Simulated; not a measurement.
**Rh3Cl: one candidate structure**

Aim: relax Rh3Cl from this start, Cu3Au (L1_2) type (Pm-3m, No. 221), and see where it ends.

Computed with an electronic-structure code (DFT PBE, scalar-relativistic, plane waves, PAW, unless a step's input says otherwise).

## (1) The system as given

Symmetry: Pm-3m, No. 221, cubic system. The conventional cell has a = 3.978 Å, b = 3.978 Å, c = 3.978 Å, α = 90.00°, β = 90.00°, γ = 90.00°. Rh (site symmetry 4/mmm) is surrounded by 8 Rh at 2.81 Å and 4 Cl at 2.81 Å. Around Cl (site symmetry m-3m) lie 12 Rh at 2.81 Å.

As a file:

```cif
data_structure
_symmetry_space_group_name_H-M 'Pm-3m'
_symmetry_Int_Tables_number 221
_cell_length_a 3.9777
_cell_length_b 3.9777
_cell_length_c 3.9777
_cell_angle_alpha 90.000
_cell_angle_beta 90.000
_cell_angle_gamma 90.000
_cell_volume 62.94
loop_
_atom_site_label
_atom_site_type_symbol
_atom_site_symmetry_multiplicity
_atom_site_Wyckoff_symbol
_atom_site_fract_x
_atom_site_fract_y
_atom_site_fract_z
_atom_site_occupancy
Rh1 Rh 3 c 0.00000 0.50000 0.50000 1
Cl1 Cl 1 a 0.00000 0.00000 0.00000 1
```

This is candidate A: Cu3Au (L1_2) type (Pm-3m, No. 221).

## (2) A first look at the start (candidate A)

Input file input.yaml:

```yaml
crystal:
  lattice:
    - [3.9777241224, 0.0, 0.0]
    - [0.0, 3.9777241224, 0.0]
    - [0.0, 0.0, 3.9777241224]
  atoms:
    - { symbol: Rh, position: [0.0, 0.5, 0.5], spin: 1.0 }
    - { symbol: Rh, position: [0.5, 0.0, 0.5], spin: 1.0 }
    - { symbol: Rh, position: [0.5, 0.5, 0.0], spin: 1.0 }
    - { symbol: Cl, position: [0.0, 0.0, 0.0] }
basis:
  ecutwfc: 420
kpoints:
  mp_grid: { grid: [4, 4, 4] }
hamiltonian:
  xc: pbe
scf:
  occupations: { method: gaussian, width: 0.1 }
  lower_state_search: "off"
output:
  forces: true
  stress: true
  eigenvalues: true
  populations: true
magnetization:
  spin_polarized: true
```

Command:

```bash
$ dft run input.yaml --threads 1 --pin off --max-ram 2560MiB --backend cpu --events-out ev --progress --plain --runs-dir out
```

What it wrote, cut to the lines that bear on the results:

```text
Warning: RAYON_NUM_THREADS=1 ignored (pool sized by the plan → 1); use --threads N
[...]
Pseudopotentials: kind: paw
Pseudopotential: Rh, paw, valence charge 17, recommended cutoff 420 eV (normal), Rh.paw
Pseudopotential: Cl, paw, valence charge 7, recommended cutoff 420 eV (normal), Cl.paw
Functional definition: PBE
[...]
Crystal: 4 atoms, lattice volume = 62.937 Å³
Basis set: ecut = 420 eV, 1237 PW (Γ), exchange–correlation on 54×54×54 points (8 copies of the dense FFT grid, shifted against one another)
Bands: 37, of which v1, the nominal top of the filled ones, is band 29 counted from 1 (28 counted from 0)
Symmetry: 48 space group operations
Space group: Pm-3m (ITA 221), of the structure as read, at distance tolerance 4.0e-5 Å
Magnetic group: BNS 221.92 (UNI 1594), of the structure as read, at distance tolerance 4.0e-5 Å
k-points: 10 of 64
[...]
Starting moments: Σ|m| = 3 μB on 3 of 4 sites
[...]
SCF iter   1: F=—  HF=-20286.252554 eV  |F-HF|=—  |Δ(HF+E_count)|=         —  Δρ=5.35e-2 (↑3.67e-2 ↓5.35e-2)  dr2=7.96e0  dr2_m=3.62e-1  M=2.030 μB ∫|m|=2.030 μB  β_m=0.30  ethr=3.10e-3  ⟨swp⟩=5.8  Hψ=2580  notcnv=0  defer=5
[...]
spin=Collinear: Kerker preconditioning applied to the charge; magnetization (m = ρ↑ − ρ↓) channel mixes plain (no charge-response kernel on spin).
[...]
spin-set hold released at iteration 12 (site moments contracting): the magnetisation degrees of freedom join the quasi-Newton model from the next iteration; the mixer history was flushed
[...]
SCF iter  23: F=-20284.753548 eV  HF=-20284.753548 eV  |F-HF|=4.37e-11  |Δ(HF+E_count)|=  2.84e-10  Δρ=6.28e-7 (↑6.28e-7 ↓4.22e-7)  dr2=1.56e-10  dr2_m=3.37e-11  M=0.407 μB ∫|m|=0.414 μB  ethr=2.75e-12  ⟨swp⟩=1.0  Hψ=2007  notcnv=0
[...]
SCF converged after 23 iterations
Magnetization: 0.4067 μB (29.2034 up, 28.7966 down)
Absolute magnetization: 0.4135 μB (∫|ρ↑−ρ↓|, with the PAW one-centre terms)
Spin contamination: 0.0008 ħ² per cell (⟨S²⟩ above its minimum at these occupations)
Per-site moments (μB) at R_I (Å): [(0.121582136137387, 1.1602287265133189), (0.12158213613738691, 1.1602287265133189), (0.12158213613738697, 1.1602287265133189), (0.03751371659298517, 1.1602287265133189)]
Free energy (F): -20284.753548 eV
[...]
E sigma→0 (E₀):  -20284.731856 eV
Entropy (-TS):   -0.043382 eV (-10.846 meV/atom)
Fermi energy:    16.591262 eV
[...]
--- Forces (eV/Å), atoms counted from 1 ---
  atom   1  Rh     0.00000000    -0.00000000     0.00000000
  atom   2  Rh    -0.00000000    -0.00000000     0.00000000
  atom   3  Rh     0.00000000     0.00000000    -0.00000000
  atom   4  Cl    -0.00000000    -0.00000000     0.00000000
[...]
--- Stress (GPa, compression-positive) ---
       -6.304191       0.000000       0.000000
       -0.000000      -6.304191       0.000000
        0.000000       0.000000      -6.304191
  P = ⅓ Tr σ = -6.3042 GPa (-63.042 kbar)
--- Band table (eV; the first three rows and the last of 20) ---
[...]
--- Löwdin populations: 4 sites ---
  site symbol       q [e]    m [muB]
     0     Rh     16.8896     0.1227
     1     Rh     16.8896     0.1227
     2     Rh     16.8896     0.1227
     3     Cl      7.0131     0.0417
  spilling = 0.005484 (of n_electrons = 58.000000)
```

Wall time 3.3 s (1 thread of Intel Xeon 6975P-C (Granite Rapids), shared host); peak memory 0.36 GiB.

Site by site:

```tsv
atom	moment in the atom's sphere (μB)	Löwdin electrons
Rh1	0.12	16.89
Rh2	0.12	16.89
Rh3	0.12	16.89
Cl4	0.04	7.01
```

The Löwdin counts miss 0.32 of the 58 electrons, which the atomic orbitals do not span, so they are no charges.

Read-out: pressure -6.3 GPa, largest force 0.00 eV/Å, gap on this mesh none (metal). Stress or forces are large, so a loose relaxation on a coarse mesh comes first.

## (3) Rough relaxation on the coarse mesh (candidate A)

input.yaml: that of step 2 with these lines changed.

```diff
@@ -6,5 +6,5 @@
   atoms:
-    - { symbol: Rh, position: [0.0, 0.5, 0.5], spin: 1.0 }
-    - { symbol: Rh, position: [0.5, 0.0, 0.5], spin: 1.0 }
-    - { symbol: Rh, position: [0.5, 0.5, 0.0], spin: 1.0 }
+    - { symbol: Rh, position: [0.0, 0.5, 0.5], spin: 0.13 }
+    - { symbol: Rh, position: [0.5, 0.0, 0.5], spin: 0.13 }
+    - { symbol: Rh, position: [0.5, 0.5, 0.0], spin: 0.13 }
     - { symbol: Cl, position: [0.0, 0.0, 0.0] }
@@ -26 +26,6 @@
   spin_polarized: true
+relax:
+  adjacent_minimum: "off"
+  f_tol: 0.04
+  max_steps: 70
+  cell: { stress_tol: 0.4 }
```

Command:

```bash
$ dft run input.yaml --threads 1 --pin off --max-ram 2560MiB --backend cpu --events-out ev --progress --plain --runs-dir out
```

What it wrote:

```text
Warning: RAYON_NUM_THREADS=1 ignored (pool sized by the plan → 1); use --threads N
Engine: dft, x86_64-unknown-linux-gnu
[... 4 set-up lines as earlier in the session ...]
  parameter kappa = 0.804
  parameter beta = 0.06672455060314922
  exchange = pbe_x(kappa = kappa, mu = beta*pi^2/3)
  correlation = pbe_c(beta = beta)
Crystal: 4 atoms, lattice volume = 62.937 Å³
Basis set: ecut = 420 eV, 1237 PW (Γ), exchange–correlation on 54×54×54 points (8 copies of the dense FFT grid, shifted against one another)
Bands: 36, of which v1, the nominal top of the filled ones, is band 29 counted from 1 (28 counted from 0)
[... 2 set-up lines as earlier in the session ...]
Magnetic group: BNS 221.92 (UNI 1594), of the structure as read, at distance tolerance 4.0e-5 Å
k-points: 10 of 64
Non-local potential: Rh, projectors of the file, l = 0: 3, l = 1: 2, l = 2: 2, l = 3: 1
Non-local potential: Cl, projectors of the file, l = 0: 2, l = 1: 2, l = 2: 2
PAW form: soft (Blöchl's): semilocal exchange-correlation on the pseudo side does not see the compensation charge
PAW one-centre angular grid: Rh, 590 points (default); XC on 64 Gauss nodes
PAW one-centre angular grid: Cl, 110 points (default); XC on 64 Gauss nodes
Initial density: superposition of atomic densities (chi_scale 0.1, normalization cell, long waves kept (reshape's long-wave potential 0.00 eV rms))
Starting moments: Σ|m| = 0.39 μB on 3 of 4 sites
Initial wavefunctions: pseudopotential atomic-orbital guess
Functional: x = pbe(κ = 0.804, μ = 0.2195149727645171), c = pbe(β = 0.06672455060314922)
SCF iter   1: F=—  HF=-20286.426868 eV  |F-HF|=—  |Δ(HF+E_count)|=         —  Δρ=4.19e-2 (↑3.92e-2 ↓4.19e-2)  dr2=8.56e0  dr2_m=4.55e-3  M=0.297 μB ∫|m|=0.298 μB  β_m=0.30  ethr=3.10e-3  ⟨swp⟩=5.9  Hψ=2473  notcnv=0
preconditioner: auto → Kerker (q_TF=auto, 2.691 Å⁻¹)  [metal: Δε(μ)=0.049 eV  Ē_g=7.028 eV  σ=0.100 eV  W_gap=0.27  n_scr=18 (ndim 8)  ℏωp=27.3 eV  f_vac=0.000  D(μ)=7.91/eV (n_scr^D=122)]
spin=Collinear: Kerker preconditioning applied to the charge; magnetization (m = ρ↑ − ρ↓) channel mixes plain (no charge-response kernel on spin).
SCF iter   2: F=—  HF=-20285.379914 eV  |F-HF|=—  |Δ(HF+E_count)|=    1.05e0  Δρ=2.59e-2 (↑2.44e-2 ↓2.59e-2)  dr2=2.78e0  dr2_m=2.27e-3  M=0.340 μB ∫|m|=0.341 μB  β_m=0.30  ethr=3.10e-3  ⟨swp⟩=2.0  Hψ=981  notcnv=0  defer=22
SCF iter   3: F=—  HF=-20284.844012 eV  |F-HF|=—  |Δ(HF+E_count)|=   5.36e-1  Δρ=1.11e-2 (↑1.11e-2 ↓1.03e-2)  dr2=3.30e-1  dr2_m=1.37e-3  M=0.329 μB ∫|m|=0.330 μB  β_m=0.30  ethr=3.10e-3  ⟨swp⟩=2.1  Hψ=1056  notcnv=0  defer=26
SCF iter   4: F=—  HF=-20284.774285 eV  |F-HF|=—  |Δ(HF+E_count)|=   6.97e-2  Δρ=6.49e-3 (↑6.49e-3 ↓6.18e-3)  dr2=7.45e-2  dr2_m=9.52e-4  M=0.329 μB ∫|m|=0.331 μB  β_m=1.00  ethr=5.69e-4  ⟨swp⟩=2.4  Hψ=1130  notcnv=0  defer=31
SCF iter   5: F=—  HF=-20284.758110 eV  |F-HF|=—  |Δ(HF+E_count)|=   1.62e-2  Δρ=3.10e-3 (↑3.10e-3 ↓3.10e-3)  dr2=2.76e-2  dr2_m=2.50e-5  M=0.319 μB ∫|m|=0.323 μB  β_m=0.30  ethr=1.28e-4  ⟨swp⟩=2.0  Hψ=1047  notcnv=0  defer=31
SCF iter   6: F=—  HF=-20284.753904 eV  |F-HF|=—  |Δ(HF+E_count)|=   4.21e-3  Δρ=1.34e-3 (↑1.28e-3 ↓1.34e-3)  dr2=3.57e-3  dr2_m=2.02e-5  M=0.322 μB ∫|m|=0.327 μB  β_m=1.00  ethr=4.77e-5  ⟨swp⟩=1.7  Hψ=737  notcnv=0  defer=31
SCF iter   7: F=—  HF=-20284.753373 eV  |F-HF|=—  |Δ(HF+E_count)|=   5.32e-4  Δρ=7.76e-4 (↑6.31e-4 ↓7.76e-4)  dr2=3.80e-4  dr2_m=1.07e-5  M=0.325 μB ∫|m|=0.330 μB  β_m=1.00  ethr=6.15e-6  ⟨swp⟩=2.2  Hψ=1077  notcnv=0  defer=31
SCF iter   8: F=—  HF=-20284.753498 eV  |F-HF|=—  |Δ(HF+E_count)|=   1.25e-4  Δρ=2.37e-4 (↑2.37e-4 ↓1.99e-4)  dr2=8.86e-5  dr2_m=2.86e-6  M=0.328 μB ∫|m|=0.333 μB  β_m=1.00  ethr=6.56e-7  ⟨swp⟩=2.6  Hψ=1345  notcnv=0  defer=30
SCF iter   9: F=—  HF=-20284.753507 eV  |F-HF|=—  |Δ(HF+E_count)|=   9.22e-6  Δρ=1.93e-4 (↑1.93e-4 ↓1.57e-4)  dr2=2.20e-5  dr2_m=1.79e-6  M=0.330 μB ∫|m|=0.335 μB  β_m=1.00  ethr=1.53e-7  ⟨swp⟩=1.3  Hψ=725  notcnv=0  defer=30
SCF iter  10: F=—  HF=-20284.753517 eV  |F-HF|=—  |Δ(HF+E_count)|=   9.53e-6  Δρ=6.58e-5 (↑6.58e-5 ↓4.92e-5)  dr2=1.74e-6  dr2_m=8.03e-7  M=0.332 μB ∫|m|=0.337 μB  β_m=1.00  ethr=3.79e-8  ⟨swp⟩=2.5  Hψ=1197  notcnv=0  defer=30
SCF iter  11: F=—  HF=-20284.753524 eV  |F-HF|=—  |Δ(HF+E_count)|=   7.18e-6  Δρ=4.83e-5 (↑4.83e-5 ↓3.16e-5)  dr2=6.39e-7  dr2_m=6.00e-7  M=0.333 μB ∫|m|=0.339 μB  β_m=1.00  ethr=3.00e-9  ⟨swp⟩=2.1  Hψ=1006  notcnv=0  defer=30
SCF iter  12: F=—  HF=-20284.753529 eV  |F-HF|=—  |Δ(HF+E_count)|=   4.56e-6  Δρ=2.99e-5 (↑2.99e-5 ↓2.94e-5)  dr2=8.73e-8  dr2_m=4.45e-7  M=0.335 μB ∫|m|=0.340 μB  β_m=1.00  ethr=1.72e-10  ⟨swp⟩=6.5  Hψ=2971  notcnv=0
SCF iter  13: F=—  HF=-20284.753531 eV  |F-HF|=—  |Δ(HF+E_count)|=   2.70e-6  Δρ=3.03e-5 (↑2.46e-5 ↓3.03e-5)  dr2=3.69e-8  dr2_m=4.08e-7  M=0.336 μB ∫|m|=0.342 μB  β_m=0.30  ethr=1.51e-10  ⟨swp⟩=3.5  Hψ=1994  notcnv=0
Mixer restart at iter 13: flushing history
spin-set hold released at iteration 13 (site moments contracting): the magnetisation degrees of freedom join the quasi-Newton model from the next iteration; the mixer history was flushed
SCF iter  14: F=—  HF=-20284.753533 eV  |F-HF|=—  |Δ(HF+E_count)|=   2.07e-6  Δρ=3.49e-5 (↑3.05e-5 ↓3.49e-5)  dr2=2.72e-8  dr2_m=5.97e-7  M=0.337 μB ∫|m|=0.342 μB  β_m=0.65  ethr=6.36e-11  ⟨swp⟩=3.0  Hψ=1963  notcnv=0
SCF iter  15: F=—  HF=-20284.753536 eV  |F-HF|=—  |Δ(HF+E_count)|=   2.64e-6  Δρ=4.29e-5 (↑4.16e-5 ↓4.29e-5)  dr2=1.10e-8  dr2_m=1.02e-6  M=0.339 μB ∫|m|=0.345 μB  β_m=0.23  ethr=4.68e-11  ⟨swp⟩=4.6  Hψ=2422  notcnv=0
SCF iter  16: F=—  HF=-20284.753536 eV  |F-HF|=—  |Δ(HF+E_count)|=   5.04e-7  Δρ=3.89e-5 (↑3.88e-5 ↓3.89e-5)  dr2=1.55e-8  dr2_m=8.57e-7  M=0.342 μB ∫|m|=0.347 μB  β_m=0.33  ethr=1.89e-11  ⟨swp⟩=3.9  Hψ=2071  notcnv=0
SCF iter  17: F=—  HF=-20284.753538 eV  |F-HF|=—  |Δ(HF+E_count)|=   1.94e-6  Δρ=3.55e-5 (↑3.21e-5 ↓3.55e-5)  dr2=2.35e-8  dr2_m=6.52e-7  M=0.348 μB ∫|m|=0.354 μB  β_m=0.09  ethr=1.89e-11  ⟨swp⟩=5.0  Hψ=2670  notcnv=0
SCF iter  18: F=—  HF=-20284.753539 eV  |F-HF|=—  |Δ(HF+E_count)|=   1.05e-6  Δρ=3.55e-5 (↑3.42e-5 ↓3.55e-5)  dr2=1.70e-8  dr2_m=6.87e-7  M=0.354 μB ∫|m|=0.360 μB  β_m=0.40  ethr=1.89e-11  ⟨swp⟩=5.0  Hψ=2684  notcnv=0
SCF iter  19: F=—  HF=-20284.753544 eV  |F-HF|=—  |Δ(HF+E_count)|=   4.77e-6  Δρ=2.47e-5 (↑2.47e-5 ↓2.39e-5)  dr2=8.81e-9  dr2_m=3.32e-7  M=0.374 μB ∫|m|=0.381 μB  β_m=0.84  ethr=1.89e-11  ⟨swp⟩=5.9  Hψ=3106  notcnv=0
iter 20 did not close the SCF: its close was put off for a magnetic moment that had not settled (scf_convergence_deferred on its scf_iter line)
SCF iter  20: F=-20284.753548 eV  HF=-20284.753548 eV  |F-HF|=1.87e-8  |Δ(HF+E_count)|=   3.28e-6  Δρ=1.18e-5 (↑1.18e-5 ↓7.42e-6)  dr2=1.15e-8  dr2_m=4.99e-8  M=0.409 μB ∫|m|=0.416 μB  β_m=0.92  ethr=1.52e-11  ⟨swp⟩=6.1  Hψ=3286  notcnv=0
iter 21 did not close the SCF: its close was put off for a magnetic moment that had not settled (scf_convergence_deferred on its scf_iter line)
SCF iter  21: F=-20284.753548 eV  HF=-20284.753548 eV  |F-HF|=3.27e-9  |Δ(HF+E_count)|=   4.01e-8  Δρ=4.42e-6 (↑1.44e-6 ↓4.42e-6)  dr2=7.03e-9  dr2_m=2.78e-9  M=0.406 μB ∫|m|=0.413 μB  β_m=0.93  ethr=1.52e-11  ⟨swp⟩=1.8  Hψ=2282  notcnv=0
iter 22 did not close the SCF: its close was put off for a magnetic moment that had not settled (scf_convergence_deferred on its scf_iter line)
SCF iter  22: F=-20284.753548 eV  HF=-20284.753548 eV  |F-HF|=2.29e-10  |Δ(HF+E_count)|=   2.48e-9  Δρ=1.21e-6 (↑1.05e-6 ↓1.21e-6)  dr2=1.22e-10  dr2_m=6.76e-10  M=0.406 μB ∫|m|=0.412 μB  β_m=0.96  ethr=1.21e-11  ⟨swp⟩=1.0  Hψ=2147  notcnv=0
SCF iter  23: F=-20284.753548 eV  HF=-20284.753548 eV  |F-HF|=6.55e-11  |Δ(HF+E_count)|=   5.52e-9  Δρ=6.29e-7 (↑6.29e-7 ↓1.36e-7)  dr2=1.12e-10  dr2_m=4.87e-11  M=0.407 μB ∫|m|=0.414 μB  ethr=1.00e-12  ⟨swp⟩=1.0  Hψ=2382  notcnv=0
SCF 1 converged in 23 iterations: F = -20284.753548 eV  dr2 = 1.12e-10
relax step   1: F+E_penalty+E_count = -20284.75354755 eV  Δ(F+E_penalty+E_count) = +0.000e0 eV  max|allowed force component| = 2.690e-28 eV/Å  Δτ_max = 0.0000 Å  P = -6.304 GPa  Ω = 62.937 Å³  (23 SCF iters, dr2 threshold 1.00e-7 eV, accepted)
[... 26 lines left out ...]
relax step   2: F+E_penalty+E_count = -20284.77972477 eV  Δ(F+E_penalty+E_count) = -2.618e-2 eV  max|allowed force component| = 7.231e-29 eV/Å  Δτ_max = 0.0000 Å  P = +5.820 GPa  Ω = 57.913 Å³  energy of the carried Pulay correction = +1.897e-3 eV  (13 SCF iters, dr2 threshold 4.00e-7 eV, accepted)
[... 25 lines left out ...]
relax step   3: F+E_penalty+E_count = -20284.81504253 eV  Δ(F+E_penalty+E_count) = -3.532e-2 eV  max|allowed force component| = 4.759e-29 eV/Å  Δτ_max = 0.0000 Å  P = -0.541 GPa  Ω = 60.220 Å³  energy of the carried Pulay correction = +1.006e-3 eV  (12 SCF iters, dr2 threshold 4.00e-7 eV, accepted)
[... 10 lines left out ...]
relax step   4: F+E_penalty+E_count = -20284.81549587 eV  Δ(F+E_penalty+E_count) = -4.533e-4 eV  max|allowed force component| = 3.994e-29 eV/Å  Δτ_max = 0.0000 Å  P = -0.008 GPa  Ω = 60.004 Å³  energy of the carried Pulay correction = +1.088e-3 eV  (4 SCF iters, dr2 threshold 4.00e-7 eV, accepted)
[... 11 lines left out ...]
relax step   5: F+E_penalty+E_count = -20284.81422710 eV  Δ(F+E_penalty+E_count) = +1.269e-3 eV  max|allowed force component| = 6.311e-30 eV/Å  Δτ_max = 0.0000 Å  P = +0.007 GPa  Ω = 60.004 Å³  stress off target by 6.97e-3 GPa  SCF on the basis re-selected at this cell (its energy is not comparable with the rows above)  (5 SCF iters)
basis re-selected at this cell: Δ(F+E_penalty+E_count) = +1.269e-3 eV, ΔP = +0.015 GPa vs the last step (what re-selecting the basis moved, of the pressure what is left beyond the Pulay correction that the steps carried, after the strain that the cell walked since its last selection, with what the two solves' SCF thresholds leave and, on support functions, any second-order correction that the steps lacked; it is no measure of the basis error at this ecutwfc). This SCF's stress stands 6.97e-3 GPa from its target on what of the cell is left free (relax.cell.stress_tol is 4.00e-1 GPa) and its largest allowed force component is 6.31e-30 eV/Å (relax.f_tol is 4.00e-2 eV/Å): within both
SCF converged after 5 iterations
Magnetization: 0.0006 μB (29.0003 up, 28.9997 down)
Absolute magnetization: 0.0006 μB (∫|ρ↑−ρ↓|, with the PAW one-centre terms)
Spin contamination: 0.0000 ħ² per cell (⟨S²⟩ above its minimum at these occupations)
Per-site moments (μB) at R_I (Å): [(0.0001682479746441528, 1.1419223682282358), (0.00016824797464462751, 1.1419223682282358), (0.00016824797464433492, 1.1419223682282358), (4.835831771209563e-5, 1.1419223682282358)]
Free energy (F): -20284.814227 eV
Harris-Foulkes:  -20284.814227 eV  (|F-HF|=3.64e-10)
Internal energy: -20284.768566 eV  (E = F + TS)
E sigma→0 (E₀):  -20284.791396 eV
Entropy (-TS):   -0.045661 eV (-11.415 meV/atom)
Fermi energy:    17.705807 eV
--- Per-component energies (eV) ---
  E_band       = -396.029778
  E_kinetic    = 1883.804741
  E_local      = -5739.139787  (includes V_loc(G=0)·N_el)
  E_nonlocal   = 1103.516445
  E_hartree    = 2063.304692
  E_xc         = -770.012066
  E_vxc        = -953.953380  (∫ρ·V_xc dr)
  E_paw        = -11424.100081  (= ΣΔE_a)
  E_vpaw       = -816.868779  (= ΣTr[D̂ρ^β])
  E_aug_tail   = 0.002755  (compensation charges beyond the density's cutoff)
  E_ewald      = -7402.145265
  E_smearing   = -0.045661  (= −TS)
  E_closure    = 0.000000  (closes the sum)
  Σ components = -20284.814227   (vs F -20284.814227, Δ=0.00e0)
--- Forces (eV/Å), atoms counted from 1 ---
  atom   1  Rh     0.00000000    -0.00000000     0.00000000
  atom   2  Rh    -0.00000000    -0.00000000     0.00000000
  atom   3  Rh    -0.00000000     0.00000000    -0.00000000
  atom   4  Cl    -0.00000000    -0.00000000    -0.00000000
  max |Σ_I F_I| component: 1.05e-29 eV/Å
--- Stress (GPa, compression-positive) ---
        0.006974       0.000000       0.000000
        0.000000       0.006974      -0.000000
        0.000000      -0.000000       0.006974
  P = ⅓ Tr σ = 0.0070 GPa (0.070 kbar)
--- Band table (eV; the first three rows and the last of 20) ---
  k-point 0 ↑: bands = ["-60.3884", "-60.3100", "-60.3100", "-28.4700", "-28.4700", "-28.4700", "-28.2065", "-28.2065", "-28.2065", "-28.0976", "-28.0976", "-28.0976", "0.0266", "11.8693", "12.2596", "12.2596", "12.2596", "13.4178", "13.4178", "13.4178", "13.4827", "13.4827", "15.3656", "16.4196", "16.4196", "16.4196", "17.6709", "17.6709", "18.4793", "18.8777", "18.8777", "18.8777", "24.2440", "24.2440", "24.2440", "25.7192"]
[... 3 lines left out ...]
--- Relaxed structure (4 steps of the walk, 4 accepted, 1 SCFs on fresh bases) ---
  F+E_penalty+E_count = -20284.81422710 eV   max|allowed force component| = 6.311e-30 eV/Å   (the final SCF, on the basis selected at the relaxed cell)
  cell:  # Å, volume = 60.0044 Å³
    - [3.9149626674559386, 8.586437668726426e-34, 8.024708101613477e-35]
    - [3.450624483693797e-34, 3.9149626674559386, 1.2839532962581572e-34]
    - [3.3703774026776615e-34, 1.2839532962581572e-34, 3.9149626674559386]
  atoms:
    - { symbol: Rh, position: [3.227859089142896e-35, 0.5, 0.5] }
    - { symbol: Rh, position: [0.5, 1.9367154534845354e-34, 0.5] }
    - { symbol: Rh, position: [0.5, 0.5, -3.8734309069682454e-34] }
    - { symbol: Cl, position: [3.227859089095924e-35, -6.455718178280561e-35, 1.2911436356559842e-34] }
--- Löwdin populations: 4 sites ---
  site symbol       q [e]    m [muB]
     0     Rh     16.8935     0.0002
     1     Rh     16.8935     0.0002
     2     Rh     16.8935     0.0002
     3     Cl      6.9799     0.0001
  spilling = 0.005855 (of n_electrons = 58.000000)
```

Wall time 11 s (1 thread of Intel Xeon 6975P-C (Granite Rapids), shared host); peak memory 0.38 GiB.

The steps of the relaxation:

```
step  E - E(step 1) (eV/cell)  largest force component (eV/Å)  pressure (GPa)  volume (Å³)
   1                   0.0000                          0.0000           -6.30        62.94
   2                  -0.0262                          0.0000            5.82        57.91
   3                  -0.0615                          0.0000           -0.54        60.22
   4                  -0.0619                          0.0000           -0.01        60.00
   5                  -0.0607                          0.0000            0.01        60.00
```

Step 1 is the start. Step 5 repeats the geometry before it on a plane-wave basis chosen anew for that cell, so its energy need not be comparable with the rows above.

|  | before | after | change |
| --- | --- | --- | --- |
| a (Å) | 3.978 | 3.915 | -1.6 % |
| b (Å) | 3.978 | 3.915 | -1.6 % |
| c (Å) | 3.978 | 3.915 | -1.6 % |
| volume (Å³/atom) | 15.73 | 15.00 | -4.7 % |
| shortest distance (Å) | 2.813 | 2.768 | -1.6 % |
| space group (0.01 Å) | Pm-3m | Pm-3m | same |

The run keeps the 48 symmetry operations of the start, so it could not have lowered the symmetry.

Site by site:

```tsv
atom	Löwdin electrons
Rh1	16.89
Rh2	16.89
Rh3	16.89
Cl4	6.98
```

The Löwdin counts miss 0.34 of the 58 electrons, which the atomic orbitals do not span, so they are no charges.

[end of part 1 of 2]
